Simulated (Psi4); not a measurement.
**GaCl (SMILES [Cl][Ga]) at SVWN5/cc-pVTZ**

Aim: the vertical singlet–triplet gap of GaCl at SVWN5/cc-pVTZ, from 2 runs. 

Program for the calculation: Psi4 1.11.

1 further run of the same task is left out (it didn't finish).

**1. Starting point**

GaCl: 2 atoms, total charge 0, spin state singlet. SMILES: `[Cl][Ga]`. The shape is that of a PBE0-D4/def2-TZVP optimisation.

Bond lengths: Cl1–Ga2 2.216 Å.

**2. A single-point energy at SVWN5/cc-pVTZ**

The input, clga.in:

```
memory 1600 MB

molecule m {
  0 1
  Cl     0.000000     0.000000    -0.023560
  Ga     0.000000     0.000000     2.192160
  units angstrom
  symmetry c1
}

set globals {
  basis                cc-pVTZ
  puream               true
  e_convergence        1e-09
  d_convergence        1e-08
  scf_type             pk
  dft_radial_points    99
  dft_spherical_points 590
}

e_tot, wfn = energy("scf", dft_functional={"name": "SVWN5", "x_functionals": {"LDA_X": {}}, "c_functionals": {"LDA_C_VWN": {}}}, return_wfn=True)
print_variables()
```

Started as:

```bash
$ psi4 clga.in clga.out -n 1
```

clga.out:

```text
[...]
  Running in c1 symmetry.
[...]
  Nuclear repulsion =  125.862649623187977
[...]
  Multiplicity = 1
[...]
  Nalpha       = 24
  Nbeta        = 24
[...]
    Number of basis functions: 77
[...]
   @RKS iter   1: -2379.33932338064187   -2.10696e+00   2.56230e-02 DIIS/ADIIS
[...]
   @RKS iter  11: -2380.67823148860907   -7.82165e-11   6.63948e-09 DIIS
[...]
    Orbital Energies [Eh]
    ---------------------
    Doubly Occupied:
       1A   -370.259372     2A   -100.312653     3A    -45.295839
       4A    -40.194837     5A    -40.194837     6A    -40.192794
       7A     -9.119770     8A     -6.975099     9A     -6.972849
      10A     -6.972849    11A     -5.270688    12A     -3.614752
      13A     -3.614752    14A     -3.608726    15A     -0.771948
      16A     -0.766644    17A     -0.766644    18A     -0.762602
      19A     -0.762602    20A     -0.708381    21A     -0.382401
      22A     -0.281617    23A     -0.281617    24A     -0.246425
[...]
  @RKS Final Energy: -2380.67823148860907
   => Energetics <=
    Nuclear Repulsion Energy =            125.8626496231879770
    One-Electron Energy =               -3569.6673644102825165
    Two-Electron Energy =                1161.8216636160993858
    DFT Exchange-Correlation Energy =     -98.6951803176141169
    Empirical Dispersion Energy =           0.0000000000000000
    VV10 Nonlocal Energy =                  0.0000000000000000
    Total Energy =                      -2380.6782314886090717
[...]
 Multipole Moments:
 ------------------------------------------------------------------------------------
     Multipole            Electronic (a.u.)      Nuclear  (a.u.)        Total (a.u.)
 ------------------------------------------------------------------------------------
 L = 1.  Multiply by 2.5417464519 to convert [e a0] to [Debye]
 Dipole X            :         -0.0000000            0.0000000           -0.0000000
 Dipole Y            :         -0.0000000            0.0000000           -0.0000000
 Dipole Z            :          4.4159426           -3.5344566            0.8814860
 Magnitude           :                                                    0.8814860
[...]
```

It took 18 s on 1 thread of Intel Xeon Platinum 8488C (Sapphire Rapids), shared host; peak memory 1.1 GiB.

**3. The triplet at the same level**

The input, clga.inp:

```
memory 1600 mb

molecule mol {
  0 3
  Cl     0.000000     0.000000    -0.023560
  Ga     0.000000     0.000000     2.192160
  symmetry c1
}

set globals {
  basis cc-pVTZ
  reference uks
  puream true
  e_convergence 1e-09
  d_convergence 1e-06
  scf_type pk
  dft_radial_points 99
  dft_spherical_points 590
  maxiter 150
  level_shift 0.3
  level_shift_cutoff 1e-09
}

energy("scf", dft_functional={"name": "SVWN5", "x_functionals": {"LDA_X": {}}, "c_functionals": {"LDA_C_VWN": {}}})
```

Started as:

```bash
$ psi4 clga.inp clga.out -n 1
```

clga.out:

```text
[...]
  Running in c1 symmetry.
[...]
  Nuclear repulsion =  125.862649623187977
[...]
  Multiplicity = 3
[...]
  Nalpha       = 25
  Nbeta        = 23
[...]
    Number of basis functions: 77
[...]
   @UKS iter   1: -2378.79099668738672   -1.55864e+00   2.71611e-02 DIIS/ADIIS/SHIFT
[...]
   @UKS iter  21: -2380.54012749328786   -6.26642e-10   1.51663e-07 DIIS/SHIFT
[...]
   @S^2 Observed:                2.001633136E+00
[...]
    Orbital Energies [Eh]
    ---------------------
    Alpha Occupied:
       1A   -370.284085     2A   -100.357821     3A    -45.319417
       4A    -40.219295     5A    -40.217680     6A    -40.216585
       7A     -9.162904     8A     -7.024429     9A     -7.014329
      10A     -7.013012    11A     -5.297289    12A     -3.644573
      13A     -3.639568    14A     -3.634639    15A     -0.805822
      16A     -0.795776    17A     -0.791317    18A     -0.790342
      19A     -0.788362    20A     -0.745132    21A     -0.418046
      22A     -0.311388    23A     -0.308072    24A     -0.292965
      25A     -0.121742
    Alpha Virtual:
[...]
  @UKS Final Energy: -2380.54012749328786
   => Energetics <=
    Nuclear Repulsion Energy =            125.8626496231879770
    One-Electron Energy =               -3568.1840968060250816
    Two-Electron Energy =                1160.4431947039242914
    DFT Exchange-Correlation Energy =     -98.6618750143750987
    Empirical Dispersion Energy =           0.0000000000000000
    VV10 Nonlocal Energy =                  0.0000000000000000
    Total Energy =                      -2380.5401274932878550
[...]
 Multipole Moments:
 ------------------------------------------------------------------------------------
     Multipole            Electronic (a.u.)      Nuclear  (a.u.)        Total (a.u.)
 ------------------------------------------------------------------------------------
 L = 1.  Multiply by 2.5417464519 to convert [e a0] to [Debye]
 Dipole X            :         -0.0000000            0.0000000           -0.0000000
 Dipole Y            :         -0.0000000            0.0000000           -0.0000000
 Dipole Z            :          4.0793893           -3.5344566            0.5449327
 Magnitude           :                                                    0.5449327
[...]
```

It took 21 s on 1 thread of Intel Xeon Platinum 8488C (Sapphire Rapids), shared host; peak memory 1.1 GiB.

**4. What came out**

At SVWN5/cc-pVTZ:

```
                                        quantity           value
                           singlet: total energy  -2380.67823 Eh
                          singlet: dipole moment          2.24 D
                            singlet: HOMO energy        -6.71 eV
                            singlet: LUMO energy        -2.61 eV
                          singlet: HOMO–LUMO gap         4.10 eV
                           triplet: total energy  -2380.54013 Eh
                          triplet: dipole moment          1.39 D
     triplet: HOMO energy (highest over α and β)        -3.31 eV
                                   triplet: ⟨S²⟩           2.002
vertical energy of the triplet above the singlet        3.758 eV
```

At this shape the triplet lies 3.76 eV (363 kJ/mol) above the singlet.
